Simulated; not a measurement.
**OH on a two-dimensional sheet of AlN of the honeycomb type: a line through an energy map**

Aim: follow the energy of OH on a two-dimensional sheet of AlN of the honeycomb type (8 atoms of substrate and one adsorbate in a 2 × 2 cell) along one coordinate, tilt of the O9-H10 axis from the surface normal, with the other held at height of O9 above the plane of Al1 = 2.39 Å.

Method: DFT PBE+D3(BJ), scalar-relativistic, plane waves, PAW.

12 further runs of the same task are left out: 12 set aside as unsound or not needed. Runs told in other sessions of the task aren't counted.

## (1) The system as given

The structure is triclinic, space group P1 (No. 1). Conventional cell: a = 6.242 Å, b = 6.242 Å, c = 18.000 Å, α = 90.00°, β = 90.00°, γ = 120.00°. Al (site symmetry 1) has 3 N at 1.80 Å in its first shell of neighbours. Around N (site symmetry 1) lie 3 Al at 1.80 Å. Only part of the 10 independent sites is listed.

As a file:

```cif
data_structure
_symmetry_space_group_name_H-M 'P 1'
_symmetry_Int_Tables_number 1
_cell_length_a 6.2422
_cell_length_b 6.2422
_cell_length_c 18.0000
_cell_angle_alpha 90.000
_cell_angle_beta 90.000
_cell_angle_gamma 120.000
_cell_volume 607.40
loop_
_atom_site_label
_atom_site_type_symbol
_atom_site_fract_x
_atom_site_fract_y
_atom_site_fract_z
_atom_site_occupancy
Al1 Al 0.16667 0.33333 0.22222 1
Al2 Al 0.16667 0.83333 0.22222 1
Al3 Al 0.66667 0.33333 0.22222 1
Al4 Al 0.66667 0.83333 0.22222 1
N1 N 0.33333 0.16667 0.22222 1
N2 N 0.33333 0.66667 0.22222 1
N3 N 0.83333 0.16667 0.22222 1
N4 N 0.83333 0.66667 0.22222 1
O1 O 0.75000 0.75000 0.35500 1
H1 H 0.79146 0.75000 0.40866 1
```

This is the geometry of the first run shown, built on a cell relaxed beforehand with the same method.

## (2) What is varied

Atoms count from 1 in the order of the input.

OH stands on one site of a rigid substrate while its tilt and height are varied at a fixed bond length.

- tilt of the O9-H10 axis from the surface normal: 7 values from 0 to 90 °
- height of O9 above the plane of Al1: 6 values from 1.34 to 2.89 Å

Nothing else is relaxed. Points are written as (first, second).

## (3) Grid point (15°, 2.39 Å)

A dipole layer in the vacuum cancels the field that periodic copies would set up if the slab's two faces differ.

input.yaml

```yaml
crystal:
  lattice:
    - [6.242170092, 0.0, 0.0]
    - [-3.121085046, 5.4058778744, 0.0]
    - [0.0, 0.0, 18.0]
  atoms:
    - { symbol: Al, position: [0.1666666667, 0.3333333333, 0.2222222222] }
    - { symbol: Al, position: [0.1666666667, 0.8333333333, 0.2222222222] }
    - { symbol: Al, position: [0.6666666667, 0.3333333333, 0.2222222222] }
    - { symbol: Al, position: [0.6666666667, 0.8333333333, 0.2222222222] }
    - { symbol: "N", position: [0.3333333333, 0.1666666667, 0.2222222222] }
    - { symbol: "N", position: [0.3333333333, 0.6666666667, 0.2222222222] }
    - { symbol: "N", position: [0.8333333333, 0.1666666667, 0.2222222222] }
    - { symbol: "N", position: [0.8333333333, 0.6666666667, 0.2222222222] }
    - { symbol: O, position: [0.75, 0.75, 0.355], spin: 1.0 }
    - { symbol: H, position: [0.7914629914, 0.75, 0.4086625459] }
basis:
  ecutwfc: 420
kpoints:
  mp_grid: { grid: [6, 6, 1] }
hamiltonian:
  xc: pbe
  pseudopotentials: { kind: paw, paw: { folder: soft_1 } }
  dispersion: d3bj
scf:
  occupations: { method: gaussian, width: 0.05 }
output:
  forces: true
  eigenvalues: true
  populations: true
magnetization:
  spin_polarized: true
efield:
  axis: 3
  dipole_correction: true
  ramp_width: 0.04
```

Started as:

```console
> dft run input.yaml --threads 1 --pin off --max-ram 3072MiB --backend cpu --events-out ev --progress --plain --runs-dir out
```

Log, shortened:

```text
Warning: RAYON_NUM_THREADS=1 ignored (pool sized by the plan → 1); use --threads N
[...]
Pseudopotentials: kind: paw
Pseudopotential: Al, paw, valence charge 3, recommended cutoff 420 eV (normal), <dir>
Pseudopotential: N, paw, valence charge 5, recommended cutoff 420 eV (normal), <dir>
Pseudopotential: O, paw, valence charge 6, recommended cutoff 420 eV (normal), <dir>
Pseudopotential: H, paw, valence charge 1, recommended cutoff 420 eV (normal), <dir>
Functional definition: PBE
[...]
Crystal: 10 atoms, lattice volume = 607.399 Å³
Basis set: ecut = 420 eV, 11905 PW (Γ), exchange–correlation on 90×90×250 points (8 copies of the dense FFT grid, shifted against one another)
[...]
  atom   4  Al    -0.24571454     0.21723938     1.42699676
  atom   5  N      0.02996463    -0.01681980    -0.21524033
  atom   6  N     -0.11182878    -0.01784953    -0.31266019
  atom   7  N     -0.05548744     0.15988109    -0.35861896
  atom   8  N      0.36365768    -0.17196384    -0.70445481
[...]
--- Band table (eV; the first three rows and the last of 40) ---
[...]
--- Löwdin populations: 10 sites ---
  site symbol       q [e]    m [muB]
     0     Al      1.8121     0.0009
     1     Al      1.8125    -0.0101
     2     Al      1.8116    -0.0085
     3     Al      1.8036    -0.0097
     4      N      6.0800     0.0159
     5      N      6.0687     0.0498
     6      N      6.0705     0.0421
     7      N      5.9754     0.2992
     8      O      6.5826     0.6305
     9      H      0.5942    -0.0106
  spilling = 0.009967 (of n_electrons = 39.000000)
```

Run time: 2.7 min. Hardware: 1 thread of Arm Neoverse V2, shared host; peak memory 0.99 GiB.

Read from this run: gap on the mesh 0.45 eV (a mesh can miss band crossings, so it may be none); dipole along +c -0.082 e·Å per cell.

## (4) Point (30°, 2.39 Å)

Edit input.yaml of step 3 so:

```diff
@@ -15,3 +15,3 @@
     - { symbol: O, position: [0.75, 0.75, 0.355], spin: 1.0 }
-    - { symbol: H, position: [0.7914629914, 0.75, 0.4086625459] }
+    - { symbol: H, position: [0.8301003485, 0.75, 0.4031125224] }
 basis:
```

Started as:

```console
> dft run input.yaml --threads 1 --pin off --max-ram 3072MiB --backend cpu --events-out ev --progress --plain --runs-dir out
```

Log, shortened:

```text
Warning: RAYON_NUM_THREADS=1 ignored (pool sized by the plan → 1); use --threads N
[...]
Pseudopotentials: kind: paw
Pseudopotential: Al, paw, valence charge 3, recommended cutoff 420 eV (normal), <dir>
Pseudopotential: N, paw, valence charge 5, recommended cutoff 420 eV (normal), <dir>
Pseudopotential: O, paw, valence charge 6, recommended cutoff 420 eV (normal), <dir>
Pseudopotential: H, paw, valence charge 1, recommended cutoff 420 eV (normal), <dir>
Functional definition: PBE
[...]
--- Band table (eV; the first three rows and the last of 40) ---
[...]
--- Löwdin populations: 10 sites ---
  site symbol       q [e]    m [muB]
     0     Al      1.8156     0.0009
     1     Al      1.8138    -0.0084
     2     Al      1.8114    -0.0066
     3     Al      1.8018    -0.0084
     4      N      6.0809     0.0127
     5      N      6.0744     0.0318
     6      N      6.0750     0.0277
     7      N      5.9705     0.3186
     8      O      6.5762     0.6440
     9      H      0.5933    -0.0123
  spilling = 0.009922 (of n_electrons = 39.000000)
```

It took 1.9 min on 1 thread of Arm Neoverse V2, shared host; peak memory 0.99 GiB.

Read from this run: gap on the mesh 0.61 eV (a mesh can miss band crossings, so it may be none); dipole along +c -0.096 e·Å per cell.

(Continued in part 2 of 4.)
